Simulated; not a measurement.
**SnH2S2F2 (SMILES [F][Sn]([F])([SH])[SH]): CCSD/def2-SVP (core potential)**

What is the energy change on altering one bond length of SnH2S2F2 at CCSD/def2-SVP (core potential)? 

The results are computed with an electronic-structure code.

45 further runs of the same task are left out: 45 set aside as unsound or not needed. Runs told in other sessions of the task aren't counted.

## 1. The structure to begin with

SnH2S2F2 has 7 atoms, charge 0, and is taken as a singlet. SMILES: `[F][Sn]([F])([SH])[SH]`. Geometry: relaxed at PBE0-D4/def2-TZVP. This is one conformer, not always the lowest.

Bond lengths: F1–Sn2 1.902 Å, Sn2–F3 1.906 Å, Sn2–S4 2.359 Å, Sn2–S5 2.362 Å, S4–H6 1.346 Å, S5–H7 1.346 Å. Angles: F1–Sn2–F3 102.6°, F1–Sn2–S4 105.1°, F1–Sn2–S5 112.8°, F3–Sn2–S4 113.0°, F3–Sn2–S5 105.0°, S4–Sn2–S5 117.6°, Sn2–S4–H6 91.6°, Sn2–S5–H7 90.4°.

## 2. The energy at CCSD/def2-SVP (core potential)

job.yaml

```yaml
crystal:
  periodic: [false, false, false]
  atoms:
    - {symbol: F, position_ang: [0.246200, -2.260000, 0.562200]}
    - {symbol: Sn, position_ang: [0.078900, -0.394700, 0.232400]}
    - {symbol: F, position_ang: [1.629500, 0.318000, 1.082100]}
    - {symbol: S, position_ang: [-1.928000, 0.238900, 1.297200]}
    - {symbol: S, position_ang: [0.326700, 0.156800, -2.051400]}
    - {symbol: H, position_ang: [-1.920300, 1.436500, 0.683700]}
    - {symbol: H, position_ang: [1.628300, 0.436500, -1.851900]}
basis:
  gaussian:
    orbitals: def2-SVP
correlation:
  method: ccsd
  frozen_orbitals: {F: 1, H: 0, S: 5, Sn: 4}
accuracy: high
scf:
  omitted_lower_state_checks: [cluster_reference, increment]
```

Launch:

```bash
$ dft run job.yaml --threads 1 --pin off --max-ram 2610MiB --events-out events.jsonl --progress --plain --runs-dir runs
```

The program printed, shortened:

```text
Warning: RAYON_NUM_THREADS=1 ignored (pool sized by the plan → 1); use --threads N
Functional definition: HF
  name "HF"
[...]
2157 factors; integrals over basis functions are off by at most 1.4e-8 eV
[...]
mean field -32875.25624918 eV, -1208.1433835082 hartree, gradient 8.2e-8 eV, S^2 0.000000; 0 other end points of the search recorded, 0 dependent functions left out
16 core orbitals not correlated: weight in the atoms' cores, before any rotation towards them, 1.000 or more for the frozen orbitals, at most 0.000 for the correlated occupied ones
reference -32875.25624918 eV, -1208.1433835082 hartree; 21, 21 occupied and 63, 63 virtual orbitals, 2157 factors
second order -20.16018733 eV of doubles, -0.00000000 eV of singles
cycle   1  -20.53908780 eV  change   -3.8e-1 eV  update   1.2e-1
[...]
cycle  22  -21.14607494 eV  change    1.7e-9 eV  update   1.6e-9
Total energy: -32896.40232411 eV, -1208.9204874288 hartree
Checks for a lower state left out: cluster_reference, increment
```

It took 37 s on 1 thread of Arm Neoverse V2, shared host; peak memory 0.66 GiB.

## 3. The distorted shape

run.yaml

```yaml
crystal:
  periodic: [false, false, false]
  atoms:
    - {symbol: F, position_ang: [0.271291, -2.539750, 0.611662]}
    - {symbol: Sn, position_ang: [0.078900, -0.394700, 0.232400]}
    - {symbol: F, position_ang: [1.629500, 0.318000, 1.082100]}
    - {symbol: S, position_ang: [-1.928000, 0.238900, 1.297200]}
    - {symbol: S, position_ang: [0.326700, 0.156800, -2.051400]}
    - {symbol: H, position_ang: [-1.920300, 1.436500, 0.683700]}
    - {symbol: H, position_ang: [1.628300, 0.436500, -1.851900]}
basis:
  gaussian: {orbitals: def2-SVP}
correlation: {method: ccsd, frozen_orbitals: {F: 1, H: 0, S: 5, Sn: 4}}
accuracy: high
scf: {omitted_lower_state_checks: [cluster_reference, increment]}
```

Launch:

```bash
$ dft run run.yaml --threads 1 --pin off --max-ram 2610MiB --events-out events.jsonl --progress --plain --runs-dir runs
```

The program printed, shortened:

```text
Warning: RAYON_NUM_THREADS=1 ignored (pool sized by the plan → 1); use --threads N
Functional definition: HF
  name "HF"
[...]
2141 factors; integrals over basis functions are off by at most 7.2e-9 eV
[...]
mean field -32874.50373409 eV, -1208.1157290889 hartree, gradient 1.0e-8 eV, S^2 0.000000; 0 other end points of the search recorded, 0 dependent functions left out
16 core orbitals not correlated: weight in the atoms' cores, before any rotation towards them, 1.000 or more for the frozen orbitals, at most 0.000 for the correlated occupied ones
reference -32874.50373409 eV, -1208.1157290889 hartree; 21, 21 occupied and 63, 63 virtual orbitals, 2141 factors
second order -20.31985462 eV of doubles, -0.00000000 eV of singles
cycle   1  -20.63042286 eV  change   -3.1e-1 eV  update   1.3e-1
[...]
cycle  23  -21.29079705 eV  change    1.8e-9 eV  update   2.7e-9
Total energy: -32895.79453114 eV, -1208.8981514491 hartree
Checks for a lower state left out: cluster_reference, increment
```

It took 38 s on 1 thread of Arm Neoverse V2, shared host; peak memory 0.66 GiB.

## 4. Summary of results

At CCSD/def2-SVP (core potential), 16 core orbitals frozen:

| quantity | value |
| --- | --- |
| first shape: total energy | -1208.92049 Eh |
| first shape: correlation energy (16 core orbitals frozen) | -777.1 mEh |
| first shape: T1 diagnostic | 0.012 |
| distorted shape: total energy | -1208.89815 Eh |
| distorted shape: correlation energy (16 core orbitals frozen) | -782.4 mEh |
| distorted shape: T1 diagnostic | 0.014 |
| energy change with the F1–Sn2 bond stretched from 1.902 to 2.187 Å | 0.608 eV |

What this shows: With the F1–Sn2 bond stretched from 1.902 to 2.187 Å the energy rises by 0.61 eV (58.6 kJ/mol). The first shape isn't relaxed at this level, so the change isn't measured from a minimum.
